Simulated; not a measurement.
# LaF3 (Na3As type): how the settings move a calculation

Aim: see which settings change the result for LaF3 (Na3As type), by how much, and at what cost.

Program: an electronic-structure code. Level of theory: reference: DFT PBE, scalar-relativistic, plane waves, PAW. These are calculated values, not measurements.

2 further runs of the same task are left out: 1 that didn't finish, 1 set aside as unsound or not needed. Runs told in other sessions of the task aren't counted.

### 1 The structure to begin with

It takes space group P6_3/mmc (No. 194, hexagonal). Conventional cell: a = 4.154 Å, b = 4.154 Å, c = 7.333 Å, α = 90.00°, β = 90.00°, γ = 120.00°. Around La (site symmetry -6m2) lie 11 F at 2.40 to 2.69 Å. F (site symmetry -6m2) is surrounded by 3 La at 2.40 Å. Around F (site symmetry 3m) lie 4 La at 2.44 to 2.69 Å and 1 F at 2.45 Å.

Coordinates:

```
La F
1.0
     4.15392    0.00000    0.00000
    -2.07696    3.59740    0.00000
     0.00000    0.00000    7.33304
La F
2 6
Direct
  0.33333 0.66667 0.25000
  0.66667 0.33333 0.75000
  0.00000 0.00000 0.25000
  0.00000 0.00000 0.75000
  0.33333 0.66667 0.91700
  0.66667 0.33333 0.41700
  0.66667 0.33333 0.08300
  0.33333 0.66667 0.58300
```

### 2 The reference run

input.yaml

```yaml
crystal:
  lattice:
    - [4.1539210572, 1.0e-10, 0.0]
    - [-2.0769605287, 3.5974011608, 0.0]
    - [0.0, 0.0, 7.3330422438]
  atoms:
    - { symbol: La, position: [0.3333333333, 0.6666666667, 0.25] }
    - { symbol: La, position: [0.6666666667, 0.3333333333, 0.75] }
    - { symbol: F, position: [0.0, 0.0, 0.25] }
    - { symbol: F, position: [0.0, 0.0, 0.75] }
    - { symbol: F, position: [0.3333333333, 0.6666666667, 0.917] }
    - { symbol: F, position: [0.6666666667, 0.3333333333, 0.417] }
    - { symbol: F, position: [0.6666666667, 0.3333333333, 0.083] }
    - { symbol: F, position: [0.3333333333, 0.6666666667, 0.583] }
basis:
  ecutwfc: 420
  ecutrho_ratio: 4
kpoints:
  mp_grid: { grid: [6, 6, 4] }
hamiltonian:
  xc: pbe
scf:
  occupations: { method: gaussian, width: 0.05 }
output:
  forces: true
  stress: true
  eigenvalues: true
relax:
  f_tol: 0.015
  max_steps: 40
  cell: { stress_tol: 0.15, fix: [volume] }
```

Launch:

```
> dft run input.yaml --threads 8 --pin off --max-ram 12288MiB --backend cpu --events-out ev --progress --plain --runs-dir out
```

From the output:

```text
[...]
Basis set: ecut = 420 eV, 2107 PW (Γ), exchange–correlation on 60×60×100 points (8 copies of the dense FFT grid, shifted against one another)
[...]
k-points: 21 of 144
[...]
SCF iter   1: F=—  HF=-17366.658089 eV  |F-HF|=—  |Δ(HF+E_count)|=         —  Δρ=1.66e-3  dr2=1.60e-3  ethr=1.77e-3  ⟨swp⟩=4.0  Hψ=3177  notcnv=0
preconditioner: auto → Resta (q_TF=auto, 2.494 Å⁻¹)  ε∞=4.6  [insulator: Δε(μ)=5.881 eV  Ē_g=14.856 eV  σ=0.050 eV  W_gap=1.00  n_scr=34 (ndim 8)  ℏωp=28.4 eV  f_vac=0.059  D(μ)=0.00/eV (n_scr^D=0)  ε∞_Penn≈4.6]
SCF iter   2: F=—  HF=-17366.659869 eV  |F-HF|=—  |Δ(HF+E_count)|=   1.78e-3  Δρ=8.61e-4  dr2=3.03e-4  ethr=2.50e-6  ⟨swp⟩=2.0  Hψ=1679  notcnv=0
[...]
relax step   1: F+E_penalty+E_count = -17366.66116645 eV  Δ(F+E_penalty+E_count) = +0.000e0 eV  max|allowed force component| = 2.908e-1 eV/Å  Δτ_max = 0.0000 Å  P = +2.982 GPa  Ω = 109.580 Å³  fix = [volume]  reactions: volume +2.982 GPa  (7 SCF iters, dr2 thr
Basis set: ecut = 420 eV, 2101 PW (Γ), exchange–correlation on 60×60×100 points (8 copies of the dense FFT grid, shifted against one another)
[...]
relax step   2: F+E_penalty+E_count = -17366.66444975 eV  Δ(F+E_penalty+E_count) = -3.283e-3 eV  max|allowed force component| = 2.091e-1 eV/Å  Δτ_max = 0.0475 Å  P = +3.469 GPa  Ω = 109.580 Å³  fix = [volume]  reactions: volume +3.469 GPa  (6 SCF iters, dr2 th
Basis set: ecut = 420 eV, 2083 PW (Γ), exchange–correlation on 60×60×100 points (8 copies of the dense FFT grid, shifted against one another)
[...]
relax step   3: F+E_penalty+E_count = -17366.67709458 eV  Δ(F+E_penalty+E_count) = -1.264e-2 eV  max|allowed force component| = 8.720e-3 eV/Å  Δτ_max = 0.0193 Å  P = +3.243 GPa  Ω = 109.580 Å³  energy of the carried Pulay correction = -3.622e-16 eV  fix = [vol
[...]
SCF iter   4: F=—  HF=-17366.677069 eV  |F-HF|=—  |Δ(HF+E_count)|=   3.29e-8  Δρ=2.07e-6  dr2=2.32e-9  ethr=4.73e-11  ⟨swp⟩=2.1  Hψ=1419  notcnv=0
SCF iter   5: F=-17366.677069 eV  HF=-17366.677069 eV  |F-HF|=1.22e-9  |Δ(HF+E_count)|=   2.51e-9  Δρ=1.32e-6  dr2=6.15e-10  ethr=1.13e-12  ⟨swp⟩=4.0  Hψ=2928  notcnv=0
[...]
relax step   4: F+E_penalty+E_count = -17366.67706906 eV  Δ(F+E_penalty+E_count) = +2.551e-5 eV  max|allowed force component| = 8.701e-3 eV/Å  Δτ_max = 0.0000 Å  P = +3.244 GPa  Ω = 109.580 Å³  fix = [volume]  reactions: volume +3.244 GPa  stress off target by
[...]
SCF converged after 5 iterations
Free energy (F): -17366.677069 eV
[...]
E sigma→0 (E₀):  -17366.677069 eV
Fermi energy:    9.230318 eV
[...]
  P = ⅓ Tr σ = 3.2436 GPa (32.436 kbar)
[...]
--- Relaxed structure (3 steps of the walk, 3 accepted, 1 SCFs on fresh bases) ---
[...]
```

Wall time 3.3 s (8 threads of Arm Neoverse V2, shared host); peak memory 0.6 GiB.

### 3 Changing settings: dispersion d4

input.yaml

```yaml
crystal:
  lattice:
    - [4.157175442649, 1.078193617224e-10, 0.0]
    - [-2.078587721418, 3.600219541269, 0.0]
    - [0.0, 0.0, 7.321565602849]
  atoms:
    - { symbol: La, position: [0.3333333333333, 0.6666666666667, 0.25] }
    - { symbol: La, position: [0.6666666666667, 0.3333333333333, 0.75] }
    - { symbol: F, position: [1.771928232689e-34, 1.361839860788e-33, 0.25] }
    - { symbol: F, position: [-8.728221571264e-35, -1.346224989332e-33, 0.75] }
    - { symbol: F, position: [0.3333333333333, 0.6666666666667, 0.9208397975306] }
    - { symbol: F, position: [0.6666666666667, 0.3333333333333, 0.4208397975306] }
    - { symbol: F, position: [0.6666666666667, 0.3333333333333, 0.07916020246938] }
    - { symbol: F, position: [0.3333333333333, 0.6666666666667, 0.5791602024694] }
basis:
  ecutwfc: 420
  ecutrho_ratio: 4
kpoints:
  mp_grid: { grid: [6, 6, 4] }
hamiltonian:
  xc: pbe
  dispersion: d4
scf:
  occupations: { method: gaussian, width: 0.05 }
output:
  forces: true
  stress: true
```

Launch:

```
> dft run input.yaml --threads 8 --pin off --max-ram 12288MiB --backend cpu --events-out ev --progress --plain --runs-dir out
```

Log, shortened:

```text
Warning: RAYON_NUM_THREADS=8 ignored (pool sized by the plan → 8); use --threads N
[...]
Pseudopotentials: kind: paw
Pseudopotential: La, paw, valence charge 11, recommended cutoff 420 eV (normal), La.paw
Pseudopotential: F, paw, valence charge 7, recommended cutoff 420 eV (normal), F.paw
Functional definition: PBE
[...]
Crystal: 8 atoms, lattice volume = 109.580 Å³
Basis set: ecut = 420 eV, 2083 PW (Γ), exchange–correlation on 60×60×100 points (8 copies of the dense FFT grid, shifted against one another)
Bands: 40, of which v1, the nominal top of the filled ones, is band 32 counted from 1 (31 counted from 0)
Symmetry: 24 space group operations
Space group: P63/mmc (ITA 194), of the structure as read, at distance tolerance 4.8e-5 Å
k-points: 21 of 144
[...]
SCF iter   1: F=—  HF=-17367.910622 eV  |F-HF|=—  |Δ(HF+E_count)|=         —  Δρ=1.71e-3  dr2=1.85e-3  ethr=1.77e-3  ⟨swp⟩=4.0  Hψ=3173  notcnv=0
[...]
SCF iter   7: F=-17367.913708 eV  HF=-17367.913708 eV  |F-HF|=1.43e-8  |Δ(HF+E_count)|=   1.44e-7  Δρ=2.92e-6  dr2=1.33e-8  ethr=1.56e-10  ⟨swp⟩=4.0  Hψ=2938  notcnv=0
[...]
SCF converged after 7 iterations
Free energy (F): -17367.913708 eV
[...]
E sigma→0 (E₀):  -17367.913708 eV
Fermi energy:    9.230363 eV
[...]
--- Forces (eV/Å), atoms counted from 1 ---
  atom   1  La     0.00000000     0.00000000    -0.00000000
  atom   2  La     0.00000000     0.00000000     0.00000000
  atom   3  F     -0.00000000     0.00000000     0.00000000
  atom   4  F      0.00000000    -0.00000000    -0.00000000
  atom   5  F     -0.00000000     0.00000000     0.00230757
  atom   6  F      0.00000000    -0.00000000     0.00230757
  atom   7  F     -0.00000000    -0.00000000    -0.00230757
  atom   8  F      0.00000000     0.00000000    -0.00230757
[...]
--- Stress (GPa, compression-positive) ---
        1.446705       0.000000      -0.000000
       -0.000000       1.446705      -0.000000
       -0.000000      -0.000000       1.374517
  P = ⅓ Tr σ = 1.4226 GPa (14.226 kbar)
```

Wall time 0.82 s (8 threads of Arm Neoverse V2, shared host); peak memory 0.56 GiB.

The energy moves by -154.6 meV/atom, nearly all of it the dispersion term itself (-154.6 meV/atom); that offset belongs to the model and is no gain or loss of stability; the pressure goes from 3.2 to 1.4 GPa.

### 4 Changed: symmetry.detect false, dispersion d4, mixing.algorithm broyden, mixing.beta 0.05, mixing.ndim 2

input.yaml

```yaml
crystal:
  lattice:
    - [4.157175442649, 1.078193617224e-10, 0.0]
    - [-2.078587721418, 3.600219541269, 0.0]
    - [0.0, 0.0, 7.321565602849]
  atoms:
    - { symbol: La, position: [0.3333333333333, 0.6666666666667, 0.25] }
    - { symbol: La, position: [0.6666666666667, 0.3333333333333, 0.75] }
    - { symbol: F, position: [1.771928232689e-34, 1.361839860788e-33, 0.25] }
    - { symbol: F, position: [-8.728221571264e-35, -1.346224989332e-33, 0.75] }
    - { symbol: F, position: [0.3333333333333, 0.6666666666667, 0.9208397975306] }
    - { symbol: F, position: [0.6666666666667, 0.3333333333333, 0.4208397975306] }
    - { symbol: F, position: [0.6666666666667, 0.3333333333333, 0.07916020246938] }
    - { symbol: F, position: [0.3333333333333, 0.6666666666667, 0.5791602024694] }
  symmetry: { detect: false }
basis:
  ecutwfc: 420
  ecutrho_ratio: 4
kpoints:
  mp_grid: { grid: [6, 6, 4] }
hamiltonian:
  xc: pbe
  dispersion: d4
scf:
  occupations: { method: gaussian, width: 0.05 }
  mixing: { algorithm: broyden, beta: 0.05, ndim: 2 }
output:
  forces: true
  stress: true
  write_density: true
  write_potential: true
  elf: true
  volumetric_format: npy
```

Launch:

```
> dft run input.yaml --threads 8 --pin off --max-ram 12288MiB --backend cpu --events-out ev --progress --plain --runs-dir out
```

Log, shortened:

```text
Warning: RAYON_NUM_THREADS=8 ignored (pool sized by the plan → 8); use --threads N
[...]
Pseudopotentials: kind: paw
Pseudopotential: La, paw, valence charge 11, recommended cutoff 420 eV (normal), La.paw
Pseudopotential: F, paw, valence charge 7, recommended cutoff 420 eV (normal), F.paw
Functional definition: PBE
[...]
Crystal: 8 atoms, lattice volume = 109.580 Å³
Basis set: ecut = 420 eV, 2083 PW (Γ), exchange–correlation on 60×60×100 points (8 copies of the dense FFT grid, shifted against one another)
Bands: 40, of which v1, the nominal top of the filled ones, is band 32 counted from 1 (31 counted from 0)
Symmetry: 1 space group operations
k-points: 76 of 144 (time reversal used)
[...]
SCF iter   1: F=—  HF=-17367.911184 eV  |F-HF|=—  |Δ(HF+E_count)|=         —  Δρ=1.70e-3  dr2=1.85e-3  ethr=1.77e-3  ⟨swp⟩=4.0  Hψ=11513  notcnv=0
[...]
Free energy (F): -17367.913708 eV
[...]
E sigma→0 (E₀):  -17367.913708 eV
Fermi energy:    9.230433 eV
[...]
--- Forces (eV/Å), atoms counted from 1 ---
  atom   1  La     0.00000001    -0.00000001     0.00000001
  atom   2  La     0.00000001     0.00000002    -0.00000002
  atom   3  F     -0.00000000    -0.00000000    -0.00000000
  atom   4  F      0.00000000     0.00000000    -0.00000000
  atom   5  F     -0.00000000     0.00000000     0.00227937
  atom   6  F     -0.00000000     0.00000000     0.00227945
  atom   7  F     -0.00000000     0.00000000    -0.00227945
  atom   8  F     -0.00000000     0.00000000    -0.00227935
[...]
--- Stress (GPa, compression-positive) ---
        1.446616      -0.000000      -0.000000
       -0.000000       1.446616       0.000000
       -0.000000       0.000000       1.374348
  P = ⅓ Tr σ = 1.4225 GPa (14.225 kbar)
--- Band table (eV; the first three rows and the last of 76) ---
[...]
```

Run time: 8.6 s. Hardware: 8 threads of Arm Neoverse V2, shared host; peak memory 0.63 GiB.

The energy moves by -154.6 meV/atom, nearly all of it the dispersion term itself (-154.6 meV/atom); that offset belongs to the model and is no gain or loss of stability; the pressure goes from 3.2 to 1.4 GPa.

### 5 Changed: pseudopotentials.kind paw, pseudopotentials.source jth

input.yaml

```yaml
crystal:
  lattice:
    - [4.157175442649, 1.078193617224e-10, 0.0]
    - [-2.078587721418, 3.600219541269, 0.0]
    - [0.0, 0.0, 7.321565602849]
  atoms:
    - { symbol: La, position: [0.3333333333333, 0.6666666666667, 0.25] }
    - { symbol: La, position: [0.6666666666667, 0.3333333333333, 0.75] }
    - { symbol: F, position: [1.771928232689e-34, 1.361839860788e-33, 0.25] }
    - { symbol: F, position: [-8.728221571264e-35, -1.346224989332e-33, 0.75] }
    - { symbol: F, position: [0.3333333333333, 0.6666666666667, 0.9208397975306] }
    - { symbol: F, position: [0.6666666666667, 0.3333333333333, 0.4208397975306] }
    - { symbol: F, position: [0.6666666666667, 0.3333333333333, 0.07916020246938] }
    - { symbol: F, position: [0.3333333333333, 0.6666666666667, 0.5791602024694] }
basis:
  ecutwfc: 420
  ecutrho_ratio: 4
kpoints:
  mp_grid: { grid: [6, 6, 4] }
hamiltonian:
  xc: pbe
  pseudopotentials: { kind: paw, source: jth }
scf:
  occupations: { method: gaussian, width: 0.05 }
output:
  forces: true
  stress: true
```

Launch:

```
> dft run input.yaml --threads 8 --pin off --max-ram 12288MiB --backend cpu --events-out ev --progress --plain --runs-dir out
```

Log, shortened:

```text
Warning: basis.ecutwfc = 420 eV is below the records' recommended 1500 eV, and the density's cutoff is lower with it unless basis.ecutrho_ratio is high enough to keep the records' density cutoff: compare with a run at a higher cutoff
Warning: basis.ecutrho_ratio = 4 (ecutrho = 1680 eV) is below the records' recommended 6000 eV
Warning: <dir> the checks of this La dataset prove no rule for summing its radial tables, as where they were carried onto another mesh than they were made on, and Gregory's rule is taken, under which a leading mesh point left out moves its sums only by what lay on the interval it spanned. [...]
Warning: <dir> the checks of this F dataset prove no rule for summing its radial tables, as where they were carried onto another mesh than they were made on, and Gregory's rule is taken, under which a leading mesh point left out moves its sums only by what lay on the interval it spanned. [...]
Warning: RAYON_NUM_THREADS=8 ignored (pool sized by the plan → 8); use --threads N
[...]
Pseudopotentials: kind: paw
Pseudopotential: La, paw, valence charge 11, recommended cutoff 840 eV (normal), La.paw
Pseudopotential: F, paw, valence charge 7, recommended cutoff 1500 eV (normal), F.paw
Functional definition: PBE
[...]
Crystal: 8 atoms, lattice volume = 109.580 Å³
Basis set: ecut = 420 eV, 2083 PW (Γ), exchange–correlation on 60×60×100 points (8 copies of the dense FFT grid, shifted against one another)
Bands: 40, of which v1, the nominal top of the filled ones, is band 32 counted from 1 (31 counted from 0)
Symmetry: 24 space group operations
Space group: P63/mmc (ITA 194), of the structure as read, at distance tolerance 4.8e-5 Å
k-points: 21 of 144
[...]
SCF iter   1: F=—  HF=-17338.494149 eV  |F-HF|=—  |Δ(HF+E_count)|=         —  Δρ=1.65e-1  dr2=3.45e1  ethr=3.10e-3  ⟨swp⟩=4.7  Hψ=3788  notcnv=0
[...]
SCF iter  10: F=-17333.040200 eV  HF=-17333.040200 eV  |F-HF|=4.20e-8  |Δ(HF+E_count)|=   3.03e-6  Δρ=1.16e-5  dr2=8.70e-8  ethr=1.56e-10  ⟨swp⟩=4.0  Hψ=4039  notcnv=0
[...]
SCF converged after 10 iterations
Free energy (F): -17333.040200 eV
[...]
E sigma→0 (E₀):  -17333.040200 eV
Fermi energy:    9.386230 eV
[...]
--- Forces (eV/Å), atoms counted from 1 ---
  atom   1  La     0.00000000    -0.00000000    -0.00000000
  atom   2  La     0.00000000     0.00000000     0.00000000
  atom   3  F      0.00000000     0.00000000     0.00000000
  atom   4  F     -0.00000000    -0.00000000    -0.00000000
  atom   5  F     -0.00000000     0.00000000    -0.02733795
  atom   6  F      0.00000000    -0.00000000    -0.02733795
  atom   7  F      0.00000000    -0.00000000     0.02733795
  atom   8  F     -0.00000000     0.00000000     0.02733795
[...]
--- Stress (GPa, compression-positive) ---
        4.147797       0.000000       0.000000
       -0.000000       4.147797      -0.000000
        0.000000      -0.000000       4.190932
  P = ⅓ Tr σ = 4.1622 GPa (41.622 kbar)
```

It took 0.91 s on 8 threads of Arm Neoverse V2, shared host; peak memory 0.54 GiB.

A change of potentials puts the total energy on another scale; the pressure goes from 3.2 to 4.2 GPa and the gap on the mesh goes from 5.95 to 6.02 eV. The cutoff is far under what these potentials recommend, so these values carry a basis error that can be large.

### 6 Comparison

| run | ending | energy change | pressure (GPa) | gap (eV) | force (eV/Å) | cycles | time |
| --- | --- | --- | --- | --- | --- | --- | --- |
| reference | converged | 0 | 3.2 | 5.95 | 0.01 | - | 3.3 s |
| 1: dispersion d4 | converged | -154.6 meV/atom (offset of the dispersion model) | 1.4 | 5.95 | 0.00 | 7 | 0.82 s |
| 2: symmetry.detect false, dispersion d4, mixing.algorithm broyden, mixing.beta 0.05, mixing.ndim 2 | converged | -154.6 meV/atom (offset of the dispersion model) | 1.4 | 5.95 | 0.00 | 24 | 8.6 s |
| 3: pseudopotentials.kind paw, pseudopotentials.source jth | converged | not comparable | 4.2 | 6.02 | 0.03 | 10 | 0.91 s |

Times don't compare one to one where runs were asked for different outputs or read a saved state (see the inputs); cycles may leave out searches for a lower state.

Run 3 ran under the cutoff that the potentials recommend, as the log warns, so basis error is mixed into its values, and swamps them where the cutoff is far short. The gap of the reference lacks spin-orbit coupling, though the cell holds La.

The gaps are Kohn-Sham values of a semilocal functional, not quasiparticle or optical gaps. Such gaps usually fall short of the measured ones.
